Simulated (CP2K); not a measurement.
# CSeCl2 (SMILES ClC(Cl)=[Se]) at GFN1-xTB

Aim: the energy difference between two shapes of CSeCl2 at GFN1-xTB, from 2 runs. 

The results are computed with CP2K 2026.2.

6 further runs of the same task are left out: 1 that didn't finish, 5 set aside as unsound or not needed.

### 1 The system as given

CSeCl2: 4 atoms, total charge 0, spin state singlet. SMILES: `ClC(Cl)=[Se]`. The shape comes from GFN2-xTB, which is rough for such elements, and wasn't checked as a minimum.

Bond lengths: Cl1–C2 1.705 Å, C2–Cl3 1.704 Å, C2–Se4 1.750 Å. Angles: Cl1–C2–Cl3 113.1°, Cl1–C2–Se4 123.4°, Cl3–C2–Se4 123.5°.

### 2 Energy and forces at GFN1-xTB

The input, molecule.xyz:

```xyz
4

Cl     1.182760    -0.554550     1.067500
C     -0.001630     0.033130    -0.008780
Cl    -1.384710    -0.959610    -0.089180
Se     0.203570     1.481030    -0.969540
```

The input, run.inp:

```
&GLOBAL
    PROJECT run
    RUN_TYPE ENERGY_FORCE
    PRINT_LEVEL MEDIUM
&END GLOBAL

&FORCE_EVAL
    METHOD QS
    &DFT
        ! Quickstep
        &QS
            METHOD XTB
            EPS_DEFAULT 1.0E-10
            &XTB
                GFN_TYPE TBLITE
                &TBLITE
                    METHOD GFN1
                &END TBLITE
                CHECK_ATOMIC_CHARGES F
            &END XTB
        &END QS
        ! no periodic images
        &POISSON
            PERIODIC NONE
            POISSON_SOLVER ANALYTIC
        &END POISSON
        ! self-consistent field
        &SCF
            SCF_GUESS ATOMIC
            EPS_SCF 1.0E-07
            MAX_SCF 150
            ADDED_MOS 2
            &DIAGONALIZATION
                ALGORITHM STANDARD
            &END DIAGONALIZATION
            &MIXING
                METHOD DIRECT_P_MIXING
                ALPHA 0.4
            &END MIXING
            &SMEAR ON
                METHOD FERMI_DIRAC
                ELECTRONIC_TEMPERATURE [K] 300
            &END SMEAR
        &END SCF
        ! extra output
        &PRINT
            &MOMENTS
                PERIODIC F
                REFERENCE COM
                MAX_MOMENT 1
            &END MOMENTS
            &MO ON
                ENERGIES T
                OCCUPATION_NUMBERS T
                NDIGITS 6
                &EACH
                    QS_SCF 0
                &END EACH
                ADD_LAST NUMERIC
            &END MO
            &HIRSHFELD OFF
            &END HIRSHFELD
        &END PRINT
    &END DFT
    ! atoms, cell and kinds
    &SUBSYS
        &CELL
            ABC 14.6 14.4 14
            PERIODIC NONE
        &END CELL
        &TOPOLOGY
            COORD_FILE_NAME molecule.xyz
            COORD_FILE_FORMAT XYZ
            &CENTER_COORDINATES
            &END CENTER_COORDINATES
        &END TOPOLOGY
    &END SUBSYS
    ! extra output
    &PRINT
        &FORCES ON
        &END FORCES
    &END PRINT
&END FORCE_EVAL
```

Launch:

```console
$ OMP_NUM_THREADS=1 cp2k.psmp run.inp > run.out
```

What it wrote:

```text
CP2K| version string:                                       CP2K version 2026.2
[...]
 GLOBAL| Method name                                                        CP2K
[...]
 GLOBAL| Run type                                                   ENERGY_FORCE
[...]
                             - Atoms:                                          4
[...]
                             - Spherical basis functions:                     31
[...]
 Number of electrons:                                                         24
[...]
  *** SCF run converged in    13 steps ***
[...]
  Fermi energy:                                                -0.35047300605833
[...]
 TB_DIPOLE| Moment [Debye]          0.03060559       0.29771929      -0.17952232
 TB_DIPOLE| Derivative [a.u.]       0.00000000       0.00000000       0.00000000
[...]
 ENERGY| Total FORCE_EVAL ( QS ) energy [hartree]            -13.915803908664168
 FORCES| Atomic forces [hartree/bohr]
 FORCES|   Atom     x               y               z               |f|
 FORCES|      1  2.13334940E-03 -3.46089687E-03  4.58586479E-03   6.12855143E-03
 FORCES|      2  1.75527424E-03  4.72309238E-03 -5.16852815E-03   7.21819039E-03
 FORCES|      3 -3.92984005E-03 -4.44840586E-03  1.87534538E-03   6.22485966E-03
 FORCES|      4  4.12164141E-05  3.18621034E-03 -1.29268202E-03   3.43870062E-03
 FORCES| Sum     2.87652389E-17  5.03069808E-17  3.44776291E-17
 FORCES| Total atomic force                                       6.74309884E-17
[...]
```

Run time: 0.28 s. Hardware: 1 thread of Arm Neoverse V1, shared host.

### 3 The distorted shape at the same level

The input, molecule.xyz:

```xyz
4

Cl     1.177070    -0.563985     1.052517
C     -0.018119     0.003541     0.013585
Cl    -1.314312    -0.974830    -0.087381
Se     0.196122     1.470006    -0.954263
```

The input, calc.inp:

```
&GLOBAL
 PROJECT calc
 RUN_TYPE ENERGY_FORCE
 PRINT_LEVEL MEDIUM
&END GLOBAL
&FORCE_EVAL
 METHOD QS
 &DFT
  &QS
   METHOD XTB
   EPS_DEFAULT 1.0E-10
   &XTB
    GFN_TYPE TBLITE
    &TBLITE
     METHOD GFN1
    &END TBLITE
    CHECK_ATOMIC_CHARGES F
   &END XTB
  &END QS
  &POISSON
   PERIODIC NONE
   POISSON_SOLVER ANALYTIC
  &END POISSON
  &SCF
   SCF_GUESS ATOMIC
   EPS_SCF 1.0E-07
   MAX_SCF 150
   ADDED_MOS 2
   &DIAGONALIZATION
    ALGORITHM STANDARD
   &END DIAGONALIZATION
   &MIXING
    METHOD DIRECT_P_MIXING
    ALPHA 0.4
   &END MIXING
   &SMEAR ON
    METHOD FERMI_DIRAC
    ELECTRONIC_TEMPERATURE [K] 300
   &END SMEAR
  &END SCF
  &PRINT
   &MOMENTS
    PERIODIC F
    REFERENCE COM
    MAX_MOMENT 1
   &END MOMENTS
   &MO ON
    ENERGIES T
    OCCUPATION_NUMBERS T
    NDIGITS 6
    &EACH
     QS_SCF 0
    &END EACH
    ADD_LAST NUMERIC
   &END MO
   &HIRSHFELD OFF
   &END HIRSHFELD
  &END PRINT
 &END DFT
 &SUBSYS
  &CELL
   ABC 14.5 14.4 14
   PERIODIC NONE
  &END CELL
  &TOPOLOGY
   COORD_FILE_NAME molecule.xyz
   COORD_FILE_FORMAT XYZ
   &CENTER_COORDINATES
   &END CENTER_COORDINATES
  &END TOPOLOGY
 &END SUBSYS
 &PRINT
  &FORCES ON
  &END FORCES
 &END PRINT
&END FORCE_EVAL
```

Launch:

```console
$ OMP_NUM_THREADS=1 cp2k.psmp calc.inp > calc.out
```

What it wrote:

```text
CP2K| version string:                                       CP2K version 2026.2
[...]
 GLOBAL| Method name                                                        CP2K
[...]
 GLOBAL| Run type                                                   ENERGY_FORCE
[...]
                             - Atoms:                                          4
[...]
                             - Spherical basis functions:                     31
[...]
 Number of electrons:                                                         24
[...]
  *** SCF run converged in    14 steps ***
[...]
  Fermi energy:                                                -0.34504496367845
[...]
 TB_DIPOLE| Moment [Debye]         -0.26044236      -0.01131755      -0.09491446
 TB_DIPOLE| Derivative [a.u.]       0.00000000       0.00000000       0.00000000
[...]
 ENERGY| Total FORCE_EVAL ( QS ) energy [hartree]            -13.911155841111945
 FORCES| Atomic forces [hartree/bohr]
 FORCES|   Atom     x               y               z               |f|
 FORCES|      1  1.57611480E-02 -7.27937435E-03  1.59072508E-02   2.35466283E-02
 FORCES|      2  2.61029588E-02  3.80321010E-02 -1.72540318E-02   4.92494343E-02
 FORCES|      3 -4.07509780E-02 -2.95154057E-02 -1.50013633E-03   5.03393662E-02
 FORCES|      4 -1.11312885E-03 -1.23732093E-03  2.84691732E-03   3.29771999E-03
 FORCES| Sum     3.23092247E-17 -1.79977561E-17 -9.97465999E-18
 FORCES| Total atomic force                                       3.83053399E-17
[...]
```

Wall time 0.28 s (1 thread of Arm Neoverse V1, shared host).

### 4 Summary of results

Level: GFN1-xTB.

| quantity | value |
| --- | --- |
| first shape: total energy | -13.91580 Eh |
| first shape: dipole moment (from atomic charges alone) | 0.35 D |
| first shape: HOMO energy | -10.58 eV |
| first shape: LUMO energy | -8.64 eV |
| first shape: HOMO–LUMO gap | 1.94 eV |
| first shape: largest force on an atom | 0.371 eV/Å |
| distorted shape: total energy | -13.91116 Eh |
| distorted shape: dipole moment (from atomic charges alone) | 0.28 D |
| distorted shape: HOMO energy | -10.35 eV |
| distorted shape: LUMO energy | -8.49 eV |
| distorted shape: HOMO–LUMO gap | 1.86 eV |
| distorted shape: largest force on an atom | 2.589 eV/Å |
| energy change with the atoms displaced | 0.126 eV |

With the atoms displaced the energy rises by 0.13 eV (2.9 kcal/mol). The first shape isn't relaxed at this level, so the change isn't measured from a minimum. The largest force (first shape) is 0.37 eV/Å: the shape isn't a stationary point for this species at this level. The dipole (first shape) comes from point charges on the atoms alone, without atomic dipoles, so it is partial. The dipole (distorted shape) comes from point charges on the atoms alone, without atomic dipoles, so it is partial.
